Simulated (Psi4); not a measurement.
# InCl (SMILES [Cl][In]): TPSS/def2-TZVPPD (core potential)

Aim: the vertical singlet–triplet gap of InCl at TPSS/def2-TZVPPD (core potential), from 2 runs. 

The results are computed with Psi4 1.11.

2 further runs of the same task are left out: 1 that didn't finish, 1 set aside as unsound or not needed.

**1. The structure to begin with**

The species is InCl (2 atoms), meant as a singlet with charge 0. As SMILES, `[Cl][In]`. The coordinates come from a PBE0-D4/def2-TZVP relaxation.

Bond lengths: Cl1–In2 2.414 Å.

**2. Energy and forces at TPSS/def2-TZVPPD (core potential)**

The input, job.py:

```python
import psi4

psi4.set_memory(2200000000)
psi4.set_num_threads(1)
psi4.core.set_output_file('output.dat', False)

m = psi4.geometry("""
0 1
Cl
In 1 2.41352
units angstrom
symmetry c1
no_reorient
no_com
""")

psi4.set_options({
    'basis': 'def2-TZVPPD',
    'reference': 'rks',
    'puream': True,
    'e_convergence': 1e-09,
    'd_convergence': 1e-08,
    'scf_type': 'pk',
    'dft_radial_points': 99,
    'dft_spherical_points': 590,
})

e, wfn = psi4.gradient('tpss', return_wfn=True)
print('gradient / Eh bohr^-1')
print(e.np.round(6))
print(f'energy = {wfn.energy():.10f} Eh')
for k, v in sorted(psi4.core.scalar_variables().items()):
    print(f'{k:45s} {v:18.10f}')
```

On the command line:

```bash
$ python job.py
```

output.dat:

```text
[...]
    !!!  WARNING: ECP capability is in beta. Please check occupations closely.  !!!
[...]
  Running in c1 symmetry.
[...]
  Nuclear repulsion =   78.274165620831809
[...]
  Multiplicity = 1
[...]
  Nalpha       = 19
  Nbeta        = 19
[...]
    Number of basis functions: 107
[...]
   @RKS iter   1:  -650.14901224048072   -6.46360e-01   6.91744e-03 DIIS/ADIIS
[...]
   @RKS iter  11:  -650.37446656120164   -5.68434e-13   6.12150e-09 DIIS
[...]
    Orbital Energies [Eh]
    ---------------------
    Doubly Occupied:
       1A   -100.941756     2A     -9.192537     3A     -6.966701
       4A     -6.964445     5A     -6.964445     6A     -4.519862
       7A     -2.953901     8A     -2.953901     9A     -2.946514
      10A     -0.725991    11A     -0.699841    12A     -0.699841
      13A     -0.693972    14A     -0.693972    15A     -0.673575
      16A     -0.349905    17A     -0.260332    18A     -0.260332
      19A     -0.234392
[...]
  @RKS Final Energy:  -650.37446656120164
   => Energetics <=
    Nuclear Repulsion Energy =             78.2741656208318091
    One-Electron Energy =               -1127.3462956564192154
    Two-Electron Energy =                 443.6132280917944399
    DFT Exchange-Correlation Energy =     -44.9155646174086201
    Empirical Dispersion Energy =           0.0000000000000000
    VV10 Nonlocal Energy =                  0.0000000000000000
    Total Energy =                       -650.3744665612016433
[...]
 Multipole Moments:
 ------------------------------------------------------------------------------------
     Multipole            Electronic (a.u.)      Nuclear  (a.u.)        Total (a.u.)
 ------------------------------------------------------------------------------------
 L = 1.  Multiply by 2.5417464519 to convert [e a0] to [Debye]
 Dipole X            :         -0.0000001            0.0000000           -0.0000001
 Dipole Y            :         -0.0000001            0.0000000           -0.0000001
 Dipole Z            :         38.4427808          -37.0969316            1.3458491
 Magnitude           :                                                    1.3458491
[...]
  -Total Gradient:
     Atom            X                  Y                   Z
    ------   -----------------  -----------------  -----------------
       1        0.000000000699     0.000000000919     0.004109241701
       2       -0.000000000699    -0.000000000919    -0.004092907170
[...]
```

Standard output:

```text
gradient / Eh bohr^-1
[[ 0.        0.        0.004109]
 [-0.       -0.       -0.004093]]
energy = -650.3744665612 Eh
CURRENT ENERGY                                   -650.3744665612
CURRENT REFERENCE ENERGY                         -650.3744665612
DD SOLVATION ENERGY                                 0.0000000000
DFT FUNCTIONAL TOTAL ENERGY                      -650.3744665612
DFT TOTAL ENERGY                                 -650.3744665612
DFT VV10 ENERGY                                     0.0000000000
DFT XC ENERGY                                     -44.9155646174
GRID ELECTRONS ALPHA                               19.0000001239
GRID ELECTRONS BETA                                19.0000001239
GRID ELECTRONS TOTAL                               38.0000002479
NUCLEAR REPULSION ENERGY                           78.2741656208
ONE-ELECTRON ENERGY                             -1127.3462956564
PCM POLARIZATION ENERGY                             0.0000000000
PE ENERGY                                           0.0000000000
SCF ITERATION ENERGY                             -650.3744665612
SCF ITERATIONS                                     11.0000000000
SCF TOTAL ENERGY                                 -650.3744665612
TWO-ELECTRON ENERGY                               443.6132280918
XC GRID RADIAL POINTS                              99.0000000000
XC GRID SPHERICAL POINTS                          590.0000000000
XC GRID TOTAL POINTS                           112771.0000000000
```

It took 21 s on 1 thread of Intel Xeon 6975P-C (Granite Rapids), shared host; peak memory 0.82 GiB.

**3. The triplet, same level**

The input, clin.in:

```
memory 2200 mb

molecule mol {
  0 3
  Cl
  In 1 R2

  R2 = 2.41352
  symmetry c1
}

set basis def2-TZVPPD
set reference uks
set puream true
set e_convergence 1e-09
set d_convergence 1e-08
set scf_type pk
set dft_radial_points 99
set dft_spherical_points 590
set maxiter 100

E, wfn = gradient("tpss", return_wfn=True)
oeprop(wfn, "QUADRUPOLE", "MULLIKEN_CHARGES", "WIBERG_LOWDIN_INDICES")
```

On the command line:

```bash
$ psi4 -n 1 clin.in clin.out
```

clin.out, cut to the lines that bear on the results:

```text
[...]
    !!!  WARNING: ECP capability is in beta. Please check occupations closely.  !!!
[...]
  Running in c1 symmetry.
[...]
  Nuclear repulsion =   78.274165620831809
[...]
  Multiplicity = 3
[...]
  Nalpha       = 20
  Nbeta        = 18
[...]
    Number of basis functions: 107
[...]
   @UKS iter   1:  -649.99563316504202   -4.92981e-01   6.89634e-03 DIIS/ADIIS
[...]
   @UKS iter  12:  -650.24795005872477   -3.29692e-12   2.99269e-09 DIIS
[...]
   @S^2 Observed:                2.003230465E+00
[...]
  @UKS Final Energy:  -650.24795005872477
   => Energetics <=
    Nuclear Repulsion Energy =             78.2741656208318091
    One-Electron Energy =               -1126.0206827455876919
    Two-Electron Energy =                 442.3820476739477385
    DFT Exchange-Correlation Energy =     -44.8834806079166029
    Empirical Dispersion Energy =           0.0000000000000000
    VV10 Nonlocal Energy =                  0.0000000000000000
    Total Energy =                       -650.2479500587247685
[...]
  -Total Gradient:
     Atom            X                  Y                   Z
    ------   -----------------  -----------------  -----------------
       1        0.000000002531     0.000000003121    -0.004703507515
       2       -0.000000002529    -0.000000003121     0.004712262963
[...]
 Multipole Moments:
 ------------------------------------------------------------------------------------
     Multipole            Electronic (a.u.)      Nuclear  (a.u.)        Total (a.u.)
 ------------------------------------------------------------------------------------
 L = 1.  Multiply by 2.5417464519 to convert [e a0] to [Debye]
 Dipole X            :         -0.0000003            0.0000000           -0.0000003
 Dipole Y            :         -0.0000008            0.0000000           -0.0000008
 Dipole Z            :         37.9161861          -37.0969316            0.8192545
 Magnitude           :                                                    0.8192545
 L = 2.  Multiply by 1.3450342976 to convert [e a0^2] to [Debye ang]
 Quadrupole XX       :        -30.6864677            0.0000000          -30.6864677
 Quadrupole XY       :         -0.0731959            0.0000000           -0.0731959
[...]
  Mulliken Charges: (a.u.)
   Center  Symbol    Alpha    Beta     Spin     Total
[...]
```

Wall time 28 s (1 thread of Intel Xeon 6975P-C (Granite Rapids), shared host); peak memory 0.82 GiB.

**4. What came out**

At TPSS/def2-TZVPPD (core potential):

| quantity | value |
| --- | --- |
| singlet: total energy | -650.37447 Eh |
| singlet: dipole moment | 3.42 D |
| singlet: HOMO energy | -6.38 eV |
| singlet: LUMO energy | -2.36 eV |
| singlet: HOMO–LUMO gap | 4.02 eV |
| singlet: largest force on an atom | 0.211 eV/Å |
| triplet: total energy | -650.24795 Eh |
| triplet: dipole moment | 2.08 D |
| triplet: HOMO energy (highest over α and β) | -3.33 eV |
| triplet: ⟨S²⟩ | 2.003 |
| triplet: largest force on an atom | 0.242 eV/Å |
| vertical energy of the triplet above the singlet | 3.443 eV |

**Reading.** At this shape the triplet lies 3.44 eV (79 kcal/mol) above the singlet.
